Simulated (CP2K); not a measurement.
# C4H12Si (tetramethylsilane): PM6

Aim: the vertical ionisation energy of C4H12Si (tetramethylsilane) at PM6, from 2 runs. 

The calculation is run with CP2K 2026.2.

3 further runs of the same task are left out: 3 that didn't finish.

## 1. The structure to begin with

C4H12Si: 17 atoms, total charge 0, spin state singlet. SMILES: `C[Si](C)(C)C`. The coordinates come from a GFN2-xTB relaxation.

Bond lengths: C1–Si2 1.909 Å, Si2–C3 1.909 Å, Si2–C4 1.909 Å, Si2–C5 1.909 Å, C1–H6 1.086 Å, C1–H7 1.086 Å, C1–H8 1.086 Å, C3–H9 1.086 Å, C3–H10 1.086 Å, C3–H11 1.086 Å, C4–H12 1.086 Å, C4–H13 1.086 Å, C4–H14 1.086 Å, C5–H15 1.086 Å, C5–H16 1.086 Å, C5–H17 1.086 Å. Some angles: C1–Si2–C3 109.5°, C1–Si2–C4 109.4°, C1–Si2–C5 109.5°, C3–Si2–C4 109.4°, C3–Si2–C5 109.5°, C4–Si2–C5 109.6°, Si2–C1–H6 111.4°, Si2–C1–H7 111.4°, Si2–C1–H8 111.3°, Si2–C3–H9 111.4°.

## 2. Energy and forces at PM6

molecule.xyz

```xyz
17

C     -0.375850     0.872220    -1.655880
Si    -0.000640     0.000450     0.000860
C      1.650190     0.652030     0.704300
C      0.131420    -1.882010    -0.289990
C     -1.406410     0.358090     1.242380
H     -0.454890     1.947720    -1.529400
H     -1.311340     0.524280    -2.083490
H      0.405760     0.685710    -2.386350
H      1.900210     0.165480     1.642360
H      1.606810     1.720680     0.892120
H      2.470870     0.474510     0.015710
H      0.343690    -2.411910     0.633680
H      0.925640    -2.118230    -0.991930
H     -0.792050    -2.286070    -0.693810
H     -2.362380     0.000140     0.872070
H     -1.224050    -0.125960     2.197140
H     -1.506980     1.422890     1.430230
```

run.inp

```
&GLOBAL
  PROJECT run
  RUN_TYPE ENERGY_FORCE
  PRINT_LEVEL MEDIUM
&END GLOBAL

&FORCE_EVAL
  METHOD Quickstep
  &DFT
    CHARGE 0
    MULTIPLICITY 1
    &QS
      METHOD PM6
      EPS_DEFAULT 1.0E-10
      &SE
        &COULOMB
          CUTOFF [angstrom] 50
          RC_RANGE [angstrom] 0
        &END COULOMB
        &EXCHANGE
          CUTOFF [angstrom] 50
          RC_RANGE [angstrom] 0
        &END EXCHANGE
      &END SE
    &END QS
    &POISSON
      PERIODIC NONE
      POISSON_SOLVER ANALYTIC
    &END POISSON
    &SCF
      SCF_GUESS ATOMIC
      EPS_SCF 1.0E-06
      MAX_SCF 150
      ADDED_MOS 2
      &DIAGONALIZATION
        ALGORITHM STANDARD
      &END DIAGONALIZATION
      &MIXING
        METHOD DIRECT_P_MIXING
        ALPHA 0.4
      &END MIXING
    &END SCF
    &PRINT
      &MOMENTS
        PERIODIC F
        REFERENCE COM
        MAX_MOMENT 1
      &END MOMENTS
      &MO ON
        ENERGIES T
        OCCUPATION_NUMBERS T
        NDIGITS 6
        &EACH
          QS_SCF 0
        &END EACH
        ADD_LAST NUMERIC
      &END MO
      &HIRSHFELD OFF
      &END HIRSHFELD
    &END PRINT
  &END DFT
  &SUBSYS
    &CELL
      ABC [angstrom] 20.8 20.4 20.6
      PERIODIC NONE
    &END CELL
    &TOPOLOGY
      COORD_FILE_NAME molecule.xyz
      COORD_FILE_FORMAT XYZ
      &CENTER_COORDINATES
      &END CENTER_COORDINATES
    &END TOPOLOGY
  &END SUBSYS
  &PRINT
    &FORCES ON
    &END FORCES
  &END PRINT
&END FORCE_EVAL
```

Started as:

```console
OMP_NUM_THREADS=1 cp2k.psmp -i run.inp > run.out 2>&1
```

Standard output:

```text
CP2K| version string:                                       CP2K version 2026.2
[...]
 GLOBAL| Method name                                                        CP2K
[...]
 GLOBAL| Run type                                                   ENERGY_FORCE
[...]
                             - Atoms:                                         17
[...]
                             - Spherical basis functions:                     37
[...]
 Number of electrons:                                                         32
[...]
     1 P_Mix/Diag. 0.40E+00    0.0     0.82137915       -17.0875097880 -1.71E+01
[...]
    17 DIIS/Diag.  0.92E-07    0.0     0.00000014       -26.7418711675 -1.42E-11
  *** SCF run converged in    17 steps ***
  Core-core repulsion energy [eV]:                           2356.31965814204523
  Core Hamiltonian energy [eV]:                             -1162.52022258915372
  Two-electron integral energy [eV]:                        -3842.96551386919418
  Electronic energy [eV]:                                   -3084.00297952375058
  Total energy [eV]:                                         -727.68332138170592
  Atomic reference energy [eV]:                               725.65255969233169
  Heat of formation [kcal/mol]:                               -46.83048078337072
[...]
 SE_DIPOLE| Moment [Debye]         -0.00157779      -0.00014723       0.00078599
 SE_DIPOLE| Derivative [a.u.]       0.00000000       0.00000000       0.00000000
 ENERGY| Total FORCE_EVAL ( QS ) energy [hartree]            -26.741871167510787
 FORCES| Atomic forces [hartree/bohr]
 FORCES|   Atom     x               y               z               |f|
 FORCES|      1  3.49170139E-03 -8.06179792E-03  1.53304479E-02   1.76693859E-02
 FORCES|      2 -3.08501271E-05 -5.48287786E-05 -9.17865718E-05   1.11277581E-04
 FORCES|      3 -1.52332011E-02 -6.00673080E-03 -6.50068263E-03   1.76178917E-02
 FORCES|      4 -1.22849772E-03  1.74555275E-02  2.71685850E-03   1.77083586E-02
 FORCES|      5  1.30314511E-02 -3.32923853E-03 -1.15330279E-02   1.77175980E-02
 FORCES|      6 -1.48566598E-04  6.08598542E-03  2.34984765E-03   6.52557082E-03
 FORCES|      7 -5.66437724E-03 -3.03014246E-03 -1.18748832E-03   6.53276828E-03
 FORCES|      8  5.33794065E-03 -1.95855768E-03 -3.12521447E-03   6.48818342E-03
 FORCES|      9  6.90309025E-05 -3.68520687E-03  5.34896261E-03   6.49591533E-03
 FORCES|     10 -1.79457175E-03  6.20666657E-03  5.42405807E-04   6.48362566E-03
 FORCES|     11  3.73858216E-03 -1.72056075E-03 -5.03650442E-03   6.50412966E-03
 FORCES|     12  1.21706225E-03 -1.66474167E-03  6.16405572E-03   6.49986063E-03
 FORCES|     13  4.93131929E-03  2.02628747E-04 -4.19612359E-03   6.47814955E-03
[...]
```

Wall time 0.91 s (1 thread of Intel Xeon 6975P-C (Granite Rapids), shared host); peak memory 0.19 GiB.

## 3. The doublet cation at the same level

molecule.xyz is that of step 2.

molecule.inp

```
&GLOBAL
  PROJECT_NAME molecule
  RUN_TYPE ENERGY_FORCE
  PRINT_LEVEL MEDIUM
&END
&FORCE_EVAL
  METHOD QUICKSTEP
  &DFT
    CHARGE 1
    MULTIPLICITY 2
    UNRESTRICTED_KOHN_SHAM T
    # Quickstep
    &QS
      METHOD PM6
      EPS_DEFAULT 1.0E-10
      &SE
        &COULOMB
          CUTOFF [angstrom] 50
          RC_RANGE [angstrom] 0
        &END
        &EXCHANGE
          CUTOFF [angstrom] 50
          RC_RANGE [angstrom] 0
        &END
      &END
    &END
    # isolated system
    &POISSON
      PERIODIC NONE
      POISSON_SOLVER ANALYTIC
    &END
    &SCF
      SCF_GUESS ATOMIC
      EPS_SCF 1.0E-06
      MAX_SCF 40
      &OT ON
        MINIMIZER DIIS
        PRECONDITIONER FULL_ALL
      &END
      &OUTER_SCF
        EPS_SCF 1.0E-06
        MAX_SCF 8
      &END
    &END
    &PRINT
      &MOMENTS
        PERIODIC F
        REFERENCE COM
        MAX_MOMENT 1
      &END
      &MO_CUBES
        NLUMO 1
        NHOMO -1
        WRITE_CUBE F
      &END
      &HIRSHFELD OFF
      &END
    &END
  &END
  &SUBSYS
    &CELL
      ABC [angstrom] 20.8 20.4 20.6
      PERIODIC NONE
    &END
    &TOPOLOGY
      COORD_FILE_NAME molecule.xyz
      COORD_FILE_FORMAT XYZ
      &CENTER_COORDINATES
      &END
    &END
  &END
  &PRINT
    &FORCES ON
    &END
  &END
&END
```

Started as:

```console
OMP_NUM_THREADS=1 cp2k.psmp -i molecule.inp -o molecule.out
```

Standard output, shortened:

```text
CP2K| version string:                                       CP2K version 2026.2
[...]
 GLOBAL| Method name                                                        CP2K
[...]
 GLOBAL| Run type                                                   ENERGY_FORCE
[...]
                             - Atoms:                                         17
[...]
                             - Spherical basis functions:                     37
[...]
 Number of electrons:                                                         16
[...]
     1 OT DIIS     0.15E+00    0.0     0.17225762       -18.1201535551 -1.81E+01
[...]
    12 OT DIIS     0.15E+00    0.0     0.00000051       -26.3895423999 -1.07E-09
  *** SCF run converged in    12 steps ***
  Core-core repulsion energy [eV]:                           2356.31965814204523
  Core Hamiltonian energy [eV]:                             -1141.14110311476793
  Two-electron integral energy [eV]:                        -3866.54904613838380
  Electronic energy [eV]:                                   -3074.41562618395983
  Total energy [eV]:                                         -718.09596804191472
  Atomic reference energy [eV]:                               725.65255969233169
  Heat of formation [kcal/mol]:                               174.25915700709047
[...]
 SE_DIPOLE| Moment [Debye]          2.70784123      -0.68980995      -2.39361239
 SE_DIPOLE| Derivative [a.u.]       0.00000000       0.00000000       0.00000000
 *** WARNING in qs_scf_post_se.F:140 :: Printing of MO cube files not ***
 *** implemented for Semi-Empirical method.                           ***
 ENERGY| Total FORCE_EVAL ( QS ) energy [hartree]            -26.389542400011010
[...]
```

It took 2.6 s on 1 thread of Intel Xeon 6975P-C (Granite Rapids), shared host; peak memory 0.18 GiB.

## 4. Summary of results

At PM6:

| quantity | value |
| --- | --- |
| singlet C4H12Si: total energy | -26.74187 Eh |
| singlet C4H12Si: dipole moment | 0.00 D |
| singlet C4H12Si: HOMO energy | -9.98 eV |
| singlet C4H12Si: LUMO energy | 1.76 eV |
| singlet C4H12Si: HOMO–LUMO gap | 11.74 eV |
| singlet C4H12Si: heat of formation at this unrelaxed shape | -46.8 kcal/mol |
| singlet C4H12Si: largest force on an atom | 0.911 eV/Å |
| doublet cation: total energy | -26.38954 Eh |
| doublet cation: heat of formation at this unrelaxed shape | 174.3 kcal/mol |
| doublet cation: largest force on an atom | 4.156 eV/Å |
| vertical ionisation energy (to the doublet cation) | 9.587 eV |

**Reading.** The vertical ionisation energy comes to 9.59 eV (221 kcal/mol). The largest force (singlet C4H12Si) is 0.91 eV/Å: the shape isn't a stationary point for this species at this level.
